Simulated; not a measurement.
# SrTaBr5: a trial structure relaxed, part 2 of 2

Where does SrTaBr5 go from the start given, TbIn5Rh type (P4/mmm, No. 123)?

DFT PBE, scalar-relativistic, plane waves, PAW. Earlier steps stand in the parts before.

### 4 Full relaxation

Input file input.yaml:

```yaml
crystal:
  lattice:
    - [4.6612241804, 0.0, 0.0]
    - [0.0, 4.6612241804, 0.0]
    - [0.0, 0.0, 9.0048704946]
  atoms:
    - { symbol: Sr, position: [0.0, 0.0, 0.0] }
    - { symbol: Ta, position: [0.0, 0.0, 0.5], spin: 1.38 }
    - { symbol: Br, position: [0.5, 0.5, 0.0] }
    - { symbol: Br, position: [0.0, 0.5, 0.324290188] }
    - { symbol: Br, position: [0.5, 0.0, 0.324290188] }
    - { symbol: Br, position: [0.0, 0.5, 0.675709812] }
    - { symbol: Br, position: [0.5, 0.0, 0.675709812] }
basis:
  ecutwfc: 420
kpoints:
  mp_grid: { grid: [8, 8, 4] }
hamiltonian:
  xc: pbe
scf:
  occupations: { method: gaussian, width: 0.1 }
output:
  forces: true
  stress: true
  eigenvalues: true
  populations: true
magnetization:
  spin_polarized: true
relax:
  adjacent_minimum: "off"
  f_tol: 0.01
  max_steps: 80
  cell: { stress_tol: 0.05 }
```

Command:

```bash
$ dft run input.yaml --threads 1 --pin off --max-ram 2560MiB --backend cpu --events-out ev --progress --plain --runs-dir out
```

Output, cut to the lines that bear on the results:

```text
Warning: RAYON_NUM_THREADS=1 ignored (pool sized by the plan → 1); use --threads N
[...]
Pseudopotentials: kind: paw
Pseudopotential: Sr, paw, valence charge 10, recommended cutoff 420 eV (normal), Sr.paw
Pseudopotential: Ta, paw, valence charge 13, recommended cutoff 420 eV (normal), Ta.paw
Pseudopotential: Br, paw, valence charge 7, recommended cutoff 420 eV (normal), Br.paw
Functional definition: PBE
[...]
Crystal: 7 atoms, lattice volume = 195.649 Å³
Basis set: ecut = 420 eV, 3791 PW (Γ), exchange–correlation on 64×64×128 points (8 copies of the dense FFT grid, shifted against one another)
Bands: 37, of which v1, the nominal top of the filled ones, is band 29 counted from 1 (28 counted from 0)
Symmetry: 16 space group operations
Space group: P4/mmm (ITA 123), of the structure as read, at distance tolerance 5.8e-5 Å
[...]
  cell:  # Å, volume = 195.9112 Å³
    - [4.663670048074145, 1.9631706583285204e-35, 0.0]
    - [1.9631706583285204e-35, 4.663670048074145, 0.0]
    - [0.0, 0.0, 9.007486000342883]
  atoms:
    - { symbol: Sr, position: [-5.7642458857672316e-37, 1.9022011423031864e-37, 0.0] }
    - { symbol: Ta, position: [9.568648170373605e-37, -1.7292737657301696e-37, 0.5] }
    - { symbol: Br, position: [0.5, 0.5, 0.0] }
    - { symbol: Br, position: [4.72668162632913e-37, 0.5, 0.32417829046514934] }
    - { symbol: Br, position: [0.5, 2.8821229428836254e-38, 0.32417829046514934] }
    - { symbol: Br, position: [3.919687202321719e-37, 0.5, 0.6758217095348505] }
    - { symbol: Br, position: [0.5, 2.8821229428836254e-38, 0.6758217095348505] }
--- Löwdin populations: 7 sites ---
  site symbol       q [e]    m [muB]
     0     Sr      8.3946     0.0030
     1     Ta     12.3622     1.9229
     2     Br      7.6696     0.0017
     3     Br      7.2908    -0.0075
     4     Br      7.2908    -0.0075
     5     Br      7.2908    -0.0075
     6     Br      7.2908    -0.0075
  spilling = 0.007078 (of n_electrons = 58.000000)
```

Run time: 2.7 min. Hardware: 1 thread of Intel Xeon Platinum 8259CL at 2.50GHz (Skylake/Cascade Lake), shared host; peak memory 0.83 GiB.

The steps of the relaxation:

```
step  energy from step 1 (eV/cell)  largest force component (eV/Å)  pressure (GPa)  volume (Å³)
   1                        0.0000                          0.0123            0.07       195.65
   2                        0.0000                          0.0122           -0.02       195.96
   3                       -0.0001                          0.0001            0.00       195.91
   4                       -0.0001                          0.0001            0.00       195.91
```

Step 1 is the start. Step 4 repeats the geometry before it on a plane-wave basis chosen anew for that cell, so its energy need not be comparable with the rows above.

|  | before | after | change |
| --- | --- | --- | --- |
| a (Å) | 4.661 | 4.664 | +0.1 % |
| b (Å) | 4.661 | 4.664 | +0.1 % |
| c (Å) | 9.005 | 9.007 | 0.0 % |
| volume (Å³/atom) | 27.95 | 27.99 | +0.1 % |
| shortest distance (Å) | 2.817 | 2.819 | +0.1 % |
| space group (0.01 Å) | P4/mmm | P4/mmm | same |

The run keeps the 16 symmetry operations of the start, so it could not have lowered the symmetry.

By site:

```csv
atom,moment in the atom's sphere (μB),Löwdin electrons
Sr1,0.00,8.39
Ta2,1.30,12.36
Br3,0.01,7.67
Br4,0.00,7.29
Br5,0.00,7.29
Br6,0.00,7.29
Br7,0.00,7.29
```

The Löwdin counts miss 0.41 of the 58 electrons, which the atomic orbitals do not span, so they are no charges.

### 5 Changing settings: xc_grid 1

Input file input.yaml:

```yaml
crystal:
  lattice:
    - [4.6636700481, 0.0, 0.0]
    - [0.0, 4.6636700481, 0.0]
    - [0.0, 0.0, 9.0074860003]
  atoms:
    - { symbol: Sr, position: [0.0, 0.0, 0.0] }
    - { symbol: Ta, position: [0.0, 0.0, 0.5], spin: 1.38 }
    - { symbol: Br, position: [0.5, 0.5, 0.0] }
    - { symbol: Br, position: [0.0, 0.5, 0.3241782905] }
    - { symbol: Br, position: [0.5, 0.0, 0.3241782905] }
    - { symbol: Br, position: [0.0, 0.5, 0.6758217095] }
    - { symbol: Br, position: [0.5, 0.0, 0.6758217095] }
basis:
  ecutwfc: 420
  xc_grid: 1
kpoints:
  mp_grid: { grid: [8, 8, 4] }
hamiltonian:
  xc: pbe
scf:
  occupations: { method: gaussian, width: 0.1 }
output:
  forces: true
  eigenvalues: true
  stress: true
magnetization:
  spin_polarized: true
```

Command:

```bash
$ dft run input.yaml --threads 1 --pin off --max-ram 2560MiB --backend cpu --events-out ev --progress --plain --runs-dir out
```

Output, cut to the lines that bear on the results:

```text
Warning: RAYON_NUM_THREADS=1 ignored (pool sized by the plan → 1); use --threads N
[...]
[... 5 set-up lines as earlier in the session ...]
[...]
Crystal: 7 atoms, lattice volume = 195.911 Å³
Basis set: ecut = 420 eV, 3791 PW (Γ)
Bands: 37, of which v1, the nominal top of the filled ones, is band 29 counted from 1 (28 counted from 0)
[... 2 set-up lines as earlier in the session ...]
Magnetic group: BNS 123.339 (UNI 999), of the structure as read, at distance tolerance 5.8e-5 Å
k-points: 45 of 256
[...]
Starting moments: Σ|m| = 1.38 μB on 1 of 7 sites
[...]
Magnetization: 1.9512 μB (29.9756 up, 28.0244 down)
Absolute magnetization: 2.1363 μB (∫|ρ↑−ρ↓|, with the PAW one-centre terms)
Spin contamination: 0.0157 ħ² per cell (⟨S²⟩ above its minimum at these occupations)
[...]
Free energy (F): -27398.579322 eV
[...]
E sigma→0 (E₀):  -27398.577378 eV
Entropy (-TS):   -0.003889 eV (-0.556 meV/atom)
Fermi energy:    7.649097 eV
[...]
--- Forces (eV/Å), atoms counted from 1 ---
  atom   1  Sr     0.00000000     0.00000000     0.00000000
  atom   2  Ta    -0.00000000     0.00000000     0.00000000
  atom   3  Br     0.00000000     0.00000000     0.00000000
  atom   4  Br     0.00000000     0.00000000     0.00009095
  atom   5  Br     0.00000000     0.00000000     0.00009095
  atom   6  Br     0.00000000     0.00000000    -0.00009095
  atom   7  Br     0.00000000     0.00000000    -0.00009095
[...]
--- Stress (GPa, compression-positive) ---
       -0.005461       0.000000       0.000000
        0.000000      -0.005461       0.000000
        0.000000       0.000000       0.008941
  P = ⅓ Tr σ = -0.0007 GPa (-0.007 kbar)
--- Band table (eV; the first three rows and the last of 90) ---
[...]
```

Run time: 42 s. Hardware: 1 thread of Intel Xeon Platinum 8259CL at 2.50GHz (Skylake/Cascade Lake), shared host; peak memory 0.8 GiB.

| run | ending | energy change | pressure (GPa) | gap (eV) | abs. moment (μB) | force (eV/Å) | cycles | time |
| --- | --- | --- | --- | --- | --- | --- | --- | --- |
| step 4 | converged | 0 | 0.0 | 0.00 | 2.14 | 0.00 | - | 2.7 min |
| variant | converged | 0.0 meV/atom | 0.0 | 0.00 | 2.14 | 0.00 | 12 | 42 s |

Changing the numerical grids leaves the energy as it was (0.0 meV/atom).

### 6 Results

The summary covers parts 1 to 2. Changes of volume or cell count from the first structure of part 1.

Formation energies count from the elements, computed with the same settings in runs not shown here.

```
                          quantity                                                                      value
                              cell  a = 4.664 Å, b = 4.664 Å, c = 9.007 Å, α = 90.00°, β = 90.00°, γ = 90.00°
                       space group                                                           P4/mmm (No. 123)
                            volume                                                              27.99 Å³/atom
                   gap on the mesh                                                               none (metal)
formation energy from the elements                                                             -0.886 eV/atom
                    largest moment                                                                    1.30 μB
```

**Reading.** The space group stayed P4/mmm, and from the first guess the volume went from 28.28 to 27.99 Å³/atom. With -0.89 eV/atom it lies under the elements, which doesn't yet make it stable against other compounds of them. The runs treat Ta without spin-orbit coupling.
